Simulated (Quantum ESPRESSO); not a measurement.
Crystal: ZrSc2F.

```
CELL_PARAMETERS angstrom
3.86241 0.00000 0.00000
-1.93121 3.34495 0.00000
0.00000 0.00000 4.89084
ATOMIC_POSITIONS crystal
Zr 0.33333 0.66667 0.00000
Sc 0.00000 0.00000 0.25019
Sc 0.00000 0.00000 0.74981
F 0.66667 0.33333 0.50000
```

The cell was built by a generator and needn't be a form met in nature.

Base run:

```yaml
Program: Quantum ESPRESSO 7.5
Functional: PBE
Potentials_or_basis: SSSP 1.3 efficiency PBE
Cutoff: 816 eV
Density_cutoff: 5987 eV
k_mesh: 8 × 8 × 6
Occupations: fermi-dirac, width 0.05 eV
Spin: no spin polarisation
```

Its results: band gap on the k mesh none (metal or under the smearing width); pressure 28.9 GPa; largest force 3.842 eV/Å.

Problem. The run is repeated on the same cell with these changes: dispersion from none to D3. What comes out?

Solution. Band gap on the k mesh none (metal or under the smearing width); pressure 26.5 GPa; largest force 3.793 eV/Å.

Dispersion adds attraction, which lowers the pressure at fixed volume and, as a term added to the energy, leaves the levels alone.

Caveats: an odd number of electrons without spin polarisation forces a metal; a magnetic or distorted state may lie lower; the pressure on the cell as given is tens of GPa (some runs); so large a pressure means that the cell lies far from this level's equilibrium, or that cutoff or potentials fall short (some runs); pairwise dispersion overbinds metals, which lowers pressure and volume (some runs).

Wall times with 4 atoms in the input: PBE single point, 54 s; PBE+D3 single point, 55 s. They ran on one thread of Intel Xeon Platinum 8488C (Sapphire Rapids). Launch command: `OMP_NUM_THREADS=1 pw.x -in pw.in > pw.out`. This isn't a like-for-like benchmark. The hosts were shared with other jobs.
